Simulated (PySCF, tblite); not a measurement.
# C₁₂H₃₆Ge₉Si₉: electronic excitations, NMR shifts

Wanted: electronic excitations, NMR shifts for C₁₂H₃₆Ge₉Si₉.

Programs: tblite 0.8.0 and PySCF 2.14.0, with routines of our own; each step states its level. All values are computed. Atoms count from 0.

## (1) The system as given

66 atoms, charge 0, multiplicity 1; geometry from: force field, distance geometry or constructed start.

## (2) Relaxing the molecule with GFN2-xTB

Job settings and geometry (Å):

```
{"job": {"kind": "relax", "xc": "GFN2-xTB", "basis": "xTB"}, "charge": 0, "multiplicity": 1}
Ge     0.004900     1.156500    -0.284300
Si    -1.981800     2.303200     0.260400
Ge    -3.952100     1.156000    -0.281700
Si    -3.958000    -1.122100     0.261100
Ge    -1.979600    -2.270000    -0.279300
Si    -0.003300    -1.127000     0.264700
Ge     3.957400     1.160000    -0.286000
Si     1.982000     2.303300     0.268800
Ge     1.981300    -2.270900    -0.283100
Si     3.954500    -1.127300     0.268900
Ge     7.912400     1.157100    -0.284800
Si     5.933400     2.298600     0.267300
Ge     5.932500    -2.268100    -0.277700
Si     7.916700    -1.127100     0.264600
Si    -5.938100     2.305700     0.267500
Ge    -7.916400     1.158900    -0.276400
Si    -7.914100    -1.124600     0.268200
Ge    -5.937000    -2.272200    -0.283700
C     -1.979200     4.120500    -0.167800
H     -1.217000     4.647600     0.445700
H     -2.983800     4.551600     0.033600
H     -1.735500     4.241700    -1.245900
C     -1.975200    -4.169800     0.182700
H     -1.135400    -4.681700    -0.334900
H     -2.932800    -4.631300    -0.152000
H     -1.877600    -4.291300     1.276700
C      1.979300     4.121000    -0.171000
H      1.219200     4.310300    -0.955600
H      2.982100     4.409100    -0.547800
H      1.735700     4.716700     0.735400
C      1.982200    -4.173800     0.175000
H      1.549300    -4.309200     1.190900
H      3.018100    -4.558900     0.156500
H      1.367700    -4.733600    -0.557600
C      9.566000     2.112900     0.172800
H      9.580900     3.095400    -0.342600
H     10.439500     1.510500    -0.149900
H      9.608800     2.271400     1.270700
C      5.937000     4.114800    -0.170400
H      6.948200     4.538700    -0.018400
H      5.215900     4.653500     0.484700
H      5.644600     4.237900    -1.228200
C      5.940800    -4.173400     0.172500
H      5.511100    -4.311000     1.188900
H      6.972700    -4.557300     0.160800
H      5.321000    -4.730700    -0.564700
C      9.491400    -2.035400    -0.170900
H      9.527100    -2.993600     0.385400
H     10.366200    -1.413000     0.107700
H      9.511100    -2.235400    -1.259200
C     -5.936800     4.111400    -0.167200
H     -5.632100     4.714200     0.717800
H     -6.953400     4.420700    -0.494000
H     -5.219400     4.299000    -0.997600
C     -9.564100     2.110200     0.177600
H     -9.478800     2.531500     1.200900
H    -10.415100     1.401900     0.132700
H     -9.725800     2.943900    -0.547700
C     -9.488900    -2.036200    -0.166300
H    -10.231500    -1.902100     0.643300
H     -9.272800    -3.114300    -0.298000
H     -9.897700    -1.626800    -1.117400
C     -5.934200    -4.173700     0.176900
H     -5.508700    -4.753800    -0.664400
H     -6.970700    -4.505500     0.368800
H     -5.327800    -4.333800     1.087800
```

Run with:

```
> OMP_NUM_THREADS=4 python large_run.py task.json out
```

This one command runs all jobs of the session in turn.

What it wrote:

```text
step      E/eV     max force
  0   -2087.63408    1.982
  1   -2088.48124    1.383
  2   -2089.14367    0.902
  3   -2089.52172    0.937
  4   -2089.80042    0.540
  5   -2089.86465    0.340
  6   -2089.90213    0.253
  7   -2089.93474    0.254
  8   -2089.97524    0.364
  9   -2090.01560    0.378
 10   -2090.05976    0.324
 11   -2090.10823    0.378
 12   -2090.15130    0.361
 13   -2090.18226    0.227
 14   -2090.20933    0.270
 15   -2090.23895    0.288
 16   -2090.27624    0.347
 17   -2090.32156    0.313
 18   -2090.36933    0.267
 19   -2090.41286    0.288
 20   -2090.44796    0.297
 21   -2090.47095    0.236
 22   -2090.48506    0.193
 23   -2090.49713    0.165
 24   -2090.51269    0.173
 25   -2090.53601    0.234
 26   -2090.56950    0.278
 27   -2090.61058    0.285
 28   -2090.64899    0.362
 29   -2090.68584    0.352
 30   -2090.72928    0.297
 31   -2090.76146    0.310
 32   -2090.78726    0.250
 33   -2090.81889    0.231
 34   -2090.85401    0.480
 35   -2090.89472    0.376
 36   -2090.93399    0.288
 37   -2090.98294    0.335
 38   -2091.00740    0.271
 39   -2091.03796    0.314
 40   -2091.05870    0.193
 41   -2091.07413    0.257
 42   -2091.09155    0.236
 43   -2091.11396    0.212
 44   -2091.14952    0.204
 45   -2091.16125    0.212
 46   -2091.17952    0.208
 47   -2091.19411    0.199
 48   -2091.20774    0.162
 49   -2091.21858    0.142
 50   -2091.22832    0.150
 51   -2091.23915    0.183
 52   -2091.24946    0.151
 53   -2091.25702    0.169
 54   -2091.26497    0.146
 55   -2091.27208    0.109
 56   -2091.28021    0.131
 57   -2091.28659    0.154
 58   -2091.29450    0.157
 59   -2091.30264    0.135
 60   -2091.31191    0.168
 61   -2091.32113    0.165
 62   -2091.33003    0.179
 63   -2091.33824    0.168
 64   -2091.34512    0.170
 65   -2091.35119    0.170
 66   -2091.35595    0.140
 67   -2091.35995    0.115
 68   -2091.36291    0.114
 69   -2091.36707    0.126
 70   -2091.37099    0.147
 71   -2091.37534    0.118
 72   -2091.37942    0.094
 73   -2091.38325    0.102
 74   -2091.38649    0.140
 75   -2091.38939    0.122
 76   -2091.39191    0.064
 77   -2091.39406    0.080
 78   -2091.39615    0.089
 79   -2091.39854    0.110
 80   -2091.40152    0.092
 81   -2091.40526    0.084
 82   -2091.40879    0.099
 83   -2091.41231    0.107
 84   -2091.41623    0.120
 85   -2091.42075    0.133
 86   -2091.42585    0.125
 87   -2091.43174    0.118
 88   -2091.43810    0.124
 89   -2091.44443    0.105
 90   -2091.44923    0.085
 91   -2091.45254    0.077
 92   -2091.45468    0.070
 93   -2091.45606    0.076
 94   -2091.45765    0.077
 95   -2091.45956    0.064
 96   -2091.46175    0.060
 97   -2091.46395    0.087
 98   -2091.46629    0.071
 99   -2091.46838    0.070
100   -2091.47061    0.067
101   -2091.47320    0.085
102   -2091.47624    0.090
103   -2091.47940    0.085
104   -2091.48258    0.086
105   -2091.48585    0.094
106   -2091.48935    0.085
107   -2091.49291    0.088
108   -2091.49562    0.069
109   -2091.49771    0.060
110   -2091.49933    0.056
111   -2091.50081    0.065
112   -2091.50234    0.065
113   -2091.50413    0.068
114   -2091.50639    0.078
115   -2091.50851    0.081
116   -2091.51065    0.086
117   -2091.51249    0.063
118   -2091.51397    0.056
119   -2091.51531    0.055
120   -2091.51646    0.056
121   -2091.51738    0.042
122   -2091.51813    0.035
123   -2091.51892    0.041
124   -2091.51987    0.066
125   -2091.52103    0.077
126   -2091.52234    0.063
127   -2091.52372    0.062
128   -2091.52516    0.061
129   -2091.52676    0.072
130   -2091.52861    0.064
131   -2091.53081    0.060
132   -2091.53349    0.076
133   -2091.53694    0.113
134   -2091.54145    0.177
135   -2091.54603    0.136
136   -2091.55075    0.158
137   -2091.55515    0.099
138   -2091.55901    0.081
139   -2091.56111    0.112
140   -2091.56475    0.127
141   -2091.56791    0.106
142   -2091.57192    0.085
143   -2091.57557    0.098
144   -2091.58021    0.101
145   -2091.58456    0.110
146   -2091.58916    0.126
147   -2091.59339    0.116
148   -2091.59814    0.153
149   -2091.60183    0.117
150   -2091.60556    0.115
151   -2091.60938    0.094
152   -2091.61495    0.146
153   -2091.62034    0.129
154   -2091.62690    0.147
155   -2091.63250    0.155
156   -2091.63844    0.164
157   -2091.64332    0.127
158   -2091.64889    0.100
159   -2091.65484    0.107
160   -2091.66341    0.144
161   -2091.67060    0.152
162   -2091.67733    0.145
163   -2091.68409    0.159
164   -2091.68431    0.279
165   -2091.69564    0.144
166   -2091.70058    0.092
167   -2091.70846    0.121
168   -2091.71714    0.188
169   -2091.72675    0.178
170   -2091.73695    0.135
171   -2091.74708    0.122
172   -2091.75556    0.206
173   -2091.76224    0.195
174   -2091.76890    0.099
175   -2091.77624    0.100
176   -2091.78061    0.123
177   -2091.78477    0.103
178   -2091.78792    0.082
179   -2091.79169    0.097
180   -2091.79677    0.127
181   -2091.80229    0.137
182   -2091.80719    0.120
183   -2091.81135    0.083
184   -2091.81479    0.087
185   -2091.81785    0.092
186   -2091.82088    0.112
187   -2091.82392    0.087
188   -2091.82674    0.086
189   -2091.82922    0.066
190   -2091.83143    0.069
191   -2091.83347    0.068
192   -2091.83539    0.082
193   -2091.83726    0.073
194   -2091.83918    0.073
195   -2091.84116    0.070
196   -2091.84310    0.064
197   -2091.84512    0.058
198   -2091.84720    0.067
199   -2091.84931    0.072
200   -2091.85155    0.084
201   -2091.85414    0.082
202   -2091.85728    0.074
203   -2091.86100    0.077
204   -2091.86501    0.095
205   -2091.86877    0.087
206   -2091.87191    0.077
207   -2091.87444    0.067
208   -2091.87650    0.079
209   -2091.87854    0.081
210   -2091.88079    0.079
211   -2091.88307    0.074
212   -2091.88548    0.070
213   -2091.88831    0.084
214   -2091.89149    0.112
215   -2091.89511    0.099
216   -2091.89876    0.087
217   -2091.90200    0.085
218   -2091.90502    0.090
219   -2091.90791    0.109
220   -2091.91080    0.098
221   -2091.91361    0.076
222   -2091.91627    0.083
223   -2091.91905    0.107
224   -2091.92173    0.114
225   -2091.92516    0.101
226   -2091.92807    0.085
227   -2091.93098    0.085
228   -2091.93428    0.123
229   -2091.93792    0.106
230   -2091.94165    0.113
231   -2091.94546    0.108
232   -2091.94995    0.100
233   -2091.95517    0.131
234   -2091.96070    0.115
235   -2091.96608    0.143
236   -2091.97164    0.143
237   -2091.97695    0.113
238   -2091.98077    0.177
239   -2091.98670    0.133
240   -2091.99238    0.096
241   -2091.99703    0.094
242   -2092.00330    0.120
243   -2092.00945    0.110
244   -2092.01495    0.113
245   -2092.02043    0.104
246   -2092.02689    0.125
247   -2092.03320    0.122
248   -2092.03879    0.119
249   -2092.04396    0.131
250   -2092.04965    0.109
251   -2092.05492    0.113
252   -2092.05905    0.099
253   -2092.06290    0.087
254   -2092.06689    0.097
255   -2092.07117    0.101
256   -2092.07509    0.089
257   -2092.07889    0.094
258   -2092.08346    0.110
259   -2092.08907    0.111
260   -2092.09432    0.102
261   -2092.09971    0.107
262   -2092.10517    0.108
263   -2092.11071    0.121
264   -2092.11633    0.109
265   -2092.12092    0.096
266   -2092.12487    0.101
267   -2092.12800    0.093
268   -2092.13136    0.100
269   -2092.13513    0.109
270   -2092.13972    0.112
271   -2092.14410    0.113
272   -2092.14943    0.108
273   -2092.15525    0.120
274   -2092.16102    0.124
275   -2092.16618    0.093
276   -2092.17109    0.096
277   -2092.17549    0.094
278   -2092.17979    0.110
279   -2092.18327    0.119
280   -2092.18610    0.101
281   -2092.18849    0.073
282   -2092.19082    0.056
283   -2092.19223    0.055
284   -2092.19387    0.060
285   -2092.19523    0.058
286   -2092.19664    0.055
287   -2092.19809    0.055
288   -2092.19975    0.058
289   -2092.20161    0.059
290   -2092.20353    0.073
291   -2092.20539    0.076
292   -2092.20711    0.066
293   -2092.20879    0.056
294   -2092.21057    0.072
295   -2092.21254    0.075
296   -2092.21461    0.064
297   -2092.21666    0.065
298   -2092.21923    0.073
299   -2092.22226    0.085
300   -2092.22625    0.102
301   -2092.23012    0.087
302   -2092.23387    0.082
303   -2092.23722    0.090
304   -2092.24102    0.097
305   -2092.24523    0.107
306   -2092.24971    0.119
307   -2092.25372    0.100
308   -2092.25795    0.085
309   -2092.26195    0.098
310   -2092.26587    0.090
311   -2092.26940    0.085
312   -2092.27284    0.073
313   -2092.27610    0.078
314   -2092.27986    0.084
315   -2092.28407    0.087
316   -2092.28874    0.095
317   -2092.29255    0.098
318   -2092.29591    0.077
319   -2092.29869    0.119
320   -2092.30177    0.084
321   -2092.30557    0.111
322   -2092.30969    0.112
323   -2092.31428    0.109
324   -2092.31855    0.100
325   -2092.32258    0.081
326   -2092.32675    0.086
327   -2092.33097    0.073
328   -2092.33516    0.087
329   -2092.33836    0.093
330   -2092.34066    0.101
331   -2092.34369    0.085
332   -2092.34800    0.088
333   -2092.35170    0.092
334   -2092.35557    0.093
335   -2092.35861    0.078
336   -2092.36159    0.064
337   -2092.36451    0.083
338   -2092.36746    0.076
339   -2092.37069    0.087
340   -2092.37435    0.087
341   -2092.37837    0.078
342   -2092.38241    0.085
343   -2092.38616    0.079
344   -2092.38959    0.093
345   -2092.39287    0.090
346   -2092.39588    0.103
347   -2092.39907    0.080
348   -2092.40175    0.081
349   -2092.40479    0.083
350   -2092.40843    0.087
351   -2092.41315    0.101
352   -2092.41658    0.093
353   -2092.42034    0.101
354   -2092.42395    0.091
355   -2092.42801    0.111
356   -2092.43187    0.082
357   -2092.43601    0.116
358   -2092.44021    0.097
359   -2092.44468    0.100
360   -2092.44959    0.105
361   -2092.45488    0.115
362   -2092.46037    0.123
363   -2092.46577    0.122
364   -2092.47085    0.132
365   -2092.47518    0.114
366   -2092.47957    0.116
367   -2092.48381    0.143
368   -2092.48850    0.103
369   -2092.49274    0.084
370   -2092.49623    0.102
371   -2092.49872    0.122
372   -2092.50281    0.147
373   -2092.50617    0.081
374   -2092.50935    0.071
375   -2092.51168    0.073
376   -2092.51459    0.071
377   -2092.51727    0.098
378   -2092.52003    0.078
379   -2092.52278    0.083
380   -2092.52561    0.092
381   -2092.52823    0.083
382   -2092.53058    0.072
383   -2092.53281    0.081
384   -2092.53505    0.064
385   -2092.53717    0.057
386   -2092.53910    0.074
387   -2092.54072    0.065
388   -2092.54231    0.057
389   -2092.54390    0.065
390   -2092.54541    0.048
391   -2092.54670    0.050
392   -2092.54781    0.047
393   -2092.54879    0.051
394   -2092.54967    0.053
395   -2092.55040    0.046
396   -2092.55100    0.041
397   -2092.55153    0.029
398   -2092.55204    0.032
399   -2092.55256    0.034
400   -2092.55308    0.037
401   -2092.55355    0.030
402   -2092.55396    0.031
403   -2092.55435    0.031
404   -2092.55477    0.040
405   -2092.55524    0.039
406   -2092.55569    0.032
407   -2092.55607    0.029
408   -2092.55644    0.031
409   -2092.55691    0.036
410   -2092.55752    0.040
411   -2092.55821    0.043
412   -2092.55887    0.038
413   -2092.55946    0.032
414   -2092.56000    0.031
415   -2092.56050    0.026
416   -2092.56093    0.025
417   -2092.56132    0.025
418   -2092.56170    0.028
419   -2092.56207    0.026
420   -2092.56239    0.023
421   -2092.56265    0.023
422   -2092.56290    0.021
423   -2092.56314    0.024
424   -2092.56339    0.023
425   -2092.56365    0.022
426   -2092.56394    0.026
427   -2092.56425    0.025
428   -2092.56455    0.024
429   -2092.56481    0.020
430   -2092.56508    0.023
431   -2092.56538    0.028
432   -2092.56570    0.025
433   -2092.56600    0.022
434   -2092.56627    0.023
435   -2092.56660    0.027
436   -2092.56705    0.034
437   -2092.56757    0.030
438   -2092.56803    0.026
439   -2092.56836    0.027
440   -2092.56864    0.027
441   -2092.56891    0.028
442   -2092.56918    0.020
443   -2092.56940    0.024
444   -2092.56961    0.026
445   -2092.56982    0.026
446   -2092.57007    0.024
447   -2092.57032    0.034
448   -2092.57058    0.030
449   -2092.57085    0.035
450   -2092.57113    0.033
451   -2092.57142    0.026
452   -2092.57174    0.026
453   -2092.57210    0.030
454   -2092.57251    0.035
455   -2092.57290    0.028
456   -2092.57324    0.027
457   -2092.57358    0.034
458   -2092.57389    0.039
459   -2092.57422    0.031
460   -2092.57450    0.029
461   -2092.57476    0.026
462   -2092.57503    0.034
463   -2092.57537    0.029
464   -2092.57567    0.027
465   -2092.57599    0.028
466   -2092.57626    0.028
467   -2092.57652    0.029
468   -2092.57678    0.022
469   -2092.57705    0.023
470   -2092.57732    0.024
471   -2092.57761    0.021
472   -2092.57791    0.025
473   -2092.57817    0.028
474   -2092.57838    0.028
475   -2092.57857    0.026
476   -2092.57882    0.020
477   -2092.57904    0.030
478   -2092.57927    0.030
479   -2092.57950    0.031
480   -2092.57976    0.033
481   -2092.58008    0.030
482   -2092.58041    0.030
483   -2092.58071    0.033
484   -2092.58097    0.023
485   -2092.58120    0.022
486   -2092.58139    0.024
487   -2092.58156    0.023
488   -2092.58173    0.022
489   -2092.58190    0.024
490   -2092.58210    0.020
491   -2092.58229    0.020
492   -2092.58249    0.021
493   -2092.58272    0.028
494   -2092.58300    0.028
495   -2092.58327    0.020
496   -2092.58349    0.022
497   -2092.58367    0.017
```

It took 79 s on 4 threads of Arm Neoverse V2, shared host; peak memory 0.14 GiB.

Relaxation path:

| step | energy from step 0 (eV) | largest force (eV/Å) |
| --- | --- | --- |
| 0 | 0.0000 | 1.9821 |
| 1 | -0.8472 | 1.3829 |
| 2 | -1.5096 | 0.9021 |
| 3 | -1.8876 | 0.9378 |
| 4 | -2.1663 | 0.5393 |
| 5 | -2.2306 | 0.3396 |
| 6 | -2.2681 | 0.2529 |
| 7 | -2.3007 | 0.2535 |
| 8 | -2.3412 | 0.3648 |
| 52 | -3.6154 | 0.1509 |
| 96 | -3.8277 | 0.0600 |
| 140 | -3.9307 | 0.1273 |
| 184 | -4.1807 | 0.0879 |
| 228 | -4.3002 | 0.1230 |
| 272 | -4.5154 | 0.1079 |
| 316 | -4.6547 | 0.0950 |
| 360 | -4.8155 | 0.1052 |
| 404 | -4.9207 | 0.0395 |
| 448 | -4.9365 | 0.0302 |
| 493 | -4.9486 | 0.0280 |
| 494 | -4.9489 | 0.0282 |
| 495 | -4.9492 | 0.0203 |
| 496 | -4.9494 | 0.0219 |
| 497 | -4.9496 | 0.0171 |

Close pairs (by a distance rule), those that changed most:

| bond | before (Å) | after (Å) | change (Å) |
| --- | --- | --- | --- |
| Ge0–Si5 | 2.349 | 2.489 | +0.141 |
| Ge2–Si3 | 2.342 | 2.473 | +0.131 |
| Ge10–Si13 | 2.349 | 2.467 | +0.118 |
| Ge15–Si16 | 2.348 | 2.464 | +0.116 |
| Si3–Ge4 | 2.350 | 2.464 | +0.113 |
| Ge12–Si13 | 2.352 | 2.459 | +0.107 |
| Ge6–Si9 | 2.354 | 2.460 | +0.106 |
| Ge8–Si9 | 2.346 | 2.451 | +0.105 |

The end geometry stands in the next job.

[end of part 1 of 3]
